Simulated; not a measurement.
Working through a rigid scan of one bond length of AlFH₄SeSn, SMILES [F][SnH]([AlH2])[SeH]

Program: the DFT code, driven from Python.

Run as a notebook:

In [1]:
```python
from dataclasses import dataclass

import dft as az
import matplotlib.pyplot as plt
import numpy as np


@dataclass
class Options:
    basis: str = "def2-SVP"
    xc: str = "cam_b3lyp"
```

In [2]:
```python
cfg = Options()

geometry = (
    az.Crystal.molecule()
    .atom("F", (-2.1767, 0.7505, 0.3042))
    .atom("Sn", (-0.6121, -0.035, -0.3984))
    .atom("Al", (1.4728, 1.1964, 0.5898))
    .atom("Se", (-0.4844, -2.4814, 0.2729))
    .atom("H", (-0.5844, 0.0873, -2.1612))
    .atom("H", (2.9732, 0.7261, 0.2008))
    .atom("H", (1.3416, 2.4201, 1.6166))
    .atom("H", (-1.8377, -2.7212, -0.4806))
)
```

In [3]:
```python
symbols = [site.symbol for site in geometry.cartesian_sites]
start = np.array([site.position_ang for site in geometry.cartesian_sites])
axis = (start[3] - start[1]) / np.linalg.norm(start[3] - start[1])
moving = [3, 7]
lengths, energies = [2.16, 2.34, 2.54, 2.79, 3.18, 3.81, 4.57, 5.59], []
for length in lengths:
    xyz = start.copy()
    xyz[moving] += (length - np.linalg.norm(start[3] - start[1])) * axis
    point = az.Crystal.molecule()
    for symbol, place in zip(symbols, xyz):
        point = point.atom(symbol, place.tolist())
    calculation = (
        point.calculation()
        .basis(gaussian=cfg.basis)
        .functional(cfg.xc)
        .spin("collinear")
    )
    report = calculation.run().report
    energies.append(report["free_energy_ev"])
    print(f"r = {length:6.3f} A  E = {energies[-1]:.5f} eV  <S^2> = {abs(report['mean_field']['state']['spin_squared']):.3f}")
```
```text
r =  2.160 A  E = -80549.26805 eV  <S^2> = 0.000
r =  2.340 A  E = -80550.31208 eV  <S^2> = 0.000
r =  2.540 A  E = -80550.61143 eV  <S^2> = 0.000
r =  2.790 A  E = -80550.38279 eV  <S^2> = 0.000
r =  3.180 A  E = -80549.58051 eV  <S^2> = 0.000
r =  3.810 A  E = -80548.47504 eV  <S^2> = 0.575
r =  4.570 A  E = -80548.09178 eV  <S^2> = 0.935
r =  5.590 A  E = -80548.01410 eV  <S^2> = 1.009
```

In [4]:
```python
print("energy above the lowest point (eV):", [round(e - min(energies), 3) for e in energies])
plt.figure(figsize=(4.5, 3))
plt.plot(lengths, np.array(energies) - min(energies), "o-")
plt.xlabel("bond length (A)")
plt.ylabel("E - E(min) (eV)")
plt.tight_layout()
plt.savefig("scan.png", dpi=100)
```
```text
energy above the lowest point (eV): [1.343, 0.299, 0.0, 0.229, 1.031, 2.136, 2.52, 2.597]
```

Caveats:
- Total energies depend on the basis set; only differences at equal settings carry meaning.
- The rest of the molecule is held rigid at a force-field or estimated start geometry, and the basis set is modest; single-reference methods fail as a bond breaks.
- def2 sets replace the cores of elements past krypton by effective core potentials.
- The expectation value of S² is noticeably off S(S+1) in at least one run, so that state is spin-contaminated.
- Finished in 2.1 min on 1 thread of AMD EPYC 9B14 (Zen 4), with other jobs on the host, peak memory 0.66 GiB.
